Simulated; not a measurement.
# KFeF3: the cost of one run

Method: DFT LDA+U (U_eff = 6 eV on Fe d), plane waves, PAW.

### Step 1. Starting point

Symmetry: Pm-3m, No. 221, cubic system. Conventional cell: a = 4.120 Å, b = 4.120 Å, c = 4.120 Å, α = 90.00°, β = 90.00°, γ = 90.00°. Around K (site symmetry m-3m) lie 12 F at 2.91 Å. Around Fe (site symmetry m-3m) lie 6 F at 2.06 Å. F (site symmetry 4/mmm) is surrounded by 2 Fe at 2.06 Å and 4 K at 2.91 Å.

Coordinates:

```cif
data_structure
_symmetry_space_group_name_H-M 'Pm-3m'
_symmetry_Int_Tables_number 221
_cell_length_a 4.1198
_cell_length_b 4.1198
_cell_length_c 4.1198
_cell_angle_alpha 90.000
_cell_angle_beta 90.000
_cell_angle_gamma 90.000
_cell_volume 69.92
loop_
_atom_site_label
_atom_site_type_symbol
_atom_site_symmetry_multiplicity
_atom_site_Wyckoff_symbol
_atom_site_fract_x
_atom_site_fract_y
_atom_site_fract_z
_atom_site_occupancy
K1 K 1 b 0.50000 0.50000 0.50000 1
Fe1 Fe 1 a 0.00000 0.00000 0.00000 1
F1 F 3 d 0.50000 0.00000 0.00000 1
```

An earlier series on this cell reached its lowest free state from «ferromagnetic start, free, natural orbitals of the symmetric run filled by rank», perhaps among other starts.

### Step 2. Spin-orbit coupling, direction held

The input, input.yaml:

```yaml
crystal:
  lattice:
    - [4.11979914, 0.0, 0.0]
    - [0.0, 4.11979914, 0.0]
    - [0.0, 0.0, 4.11979914]
  atoms:
    - { symbol: K, position: [0.5, 0.5, 0.5] }
    - { symbol: Fe, position: [0.0, 0.0, 0.0], spin: 4.0, spin_axis: [0.0, 0.0, 1.0] }
    - { symbol: F, position: [0.5, 0.0, 0.0] }
    - { symbol: F, position: [0.0, 0.5, 0.0] }
    - { symbol: F, position: [0.0, 0.0, 0.5] }
basis:
  ecutwfc: 420
  ecutrho_ratio: 4
kpoints:
  mp_grid: { grid: [5, 5, 5] }
hamiltonian:
  xc: lda
  hubbard:
    sites:
      - { site: 1, l: d, u_eff: 6.0, starting_ns: [{ occupation_matrix: s1 }] }
    occupation_matrices:
      s1:
        spinor_matrix:
          - [[0.97, 0.0], [0.0, 0.0], [0.0, 0.0], [0.0, 0.0], [0.0, 0.0], [0.0, 0.0], [0.0, 0.0], [0.0, 0.0], [0.0, 0.0], [0.0, 0.0]]
          - [[0.0, 0.0], [0.97, 0.0], [0.0, 0.0], [0.0, 0.0], [0.0, 0.0], [0.0, 0.0], [0.0, 0.0], [0.0, 0.0], [0.0, 0.0], [0.0, 0.0]]
          - [[0.0, 0.0], [0.0, 0.0], [0.97, 0.0], [0.0, 0.0], [0.0, 0.0], [0.0, 0.0], [0.0, 0.0], [0.0, 0.0], [0.0, 0.0], [0.0, 0.0]]
          - [[0.0, 0.0], [0.0, 0.0], [0.0, 0.0], [0.97, 0.0], [0.0, 0.0], [0.0, 0.0], [0.0, 0.0], [0.0, 0.0], [0.0, 0.0], [0.0, 0.0]]
          - [[0.0, 0.0], [0.0, 0.0], [0.0, 0.0], [0.0, 0.0], [0.97, 0.0], [0.0, 0.0], [0.0, 0.0], [0.0, 0.0], [0.0, 0.0], [0.0, 0.0]]
          - [[0.0, 0.0], [0.0, 0.0], [0.0, 0.0], [0.0, 0.0], [0.0, 0.0], [0.02, 0.0], [0.0, 0.0], [0.0, 0.0], [0.0, 0.0], [0.0, 0.0]]
          - [[0.0, 0.0], [0.0, 0.0], [0.0, 0.0], [0.0, 0.0], [0.0, 0.0], [0.0, 0.0], [0.02, 0.0], [0.0, 0.0], [0.0, 0.0], [0.0, 0.0]]
          - [[0.0, 0.0], [0.0, 0.0], [0.0, 0.0], [0.0, 0.0], [0.0, 0.0], [0.0, 0.0], [0.0, 0.0], [0.02, 0.0], [0.0, 0.0], [0.0, 0.0]]
          - [[0.0, 0.0], [0.0, 0.0], [0.0, 0.0], [0.0, 0.0], [0.0, 0.0], [0.0, 0.0], [0.0, 0.0], [0.0, 0.0], [0.02, 0.0], [0.0, 0.0]]
          - [[0.0, 0.0], [0.0, 0.0], [0.0, 0.0], [0.0, 0.0], [0.0, 0.0], [0.0, 0.0], [0.0, 0.0], [0.0, 0.0], [0.0, 0.0], [0.97, 0.0]]
    ns_hold: { iters: 8 }
scf:
  occupations: { method: gaussian, width: 0.05 }
  lower_state_search: "off"
  max_iter: 150
output:
  forces: true
  stress: true
  eigenvalues: true
  populations: true
  hubbard: { sites: [{ site: 1, l: d }] }
magnetization:
  noncollinear: true
  spin_orbit: true
  spin_locking: { lock_directions: true }
```

The typed matrices put 0.97 on the chosen orbitals and 0.02 on the others, and are held for 8 cycles. The lock stays on to the end, so the result is a constrained state. This run includes spin–orbit coupling.

The run is started by

```console
> dft run input.yaml --threads 4 --pin off --max-ram 6144MiB --backend cpu --events-out ev --progress --plain --runs-dir out
```

Q: Estimate wall time and peak memory on 4 threads of AMD EPYC (Zen 3), shared host.

About 45 s, with a peak of 0.75 GiB.
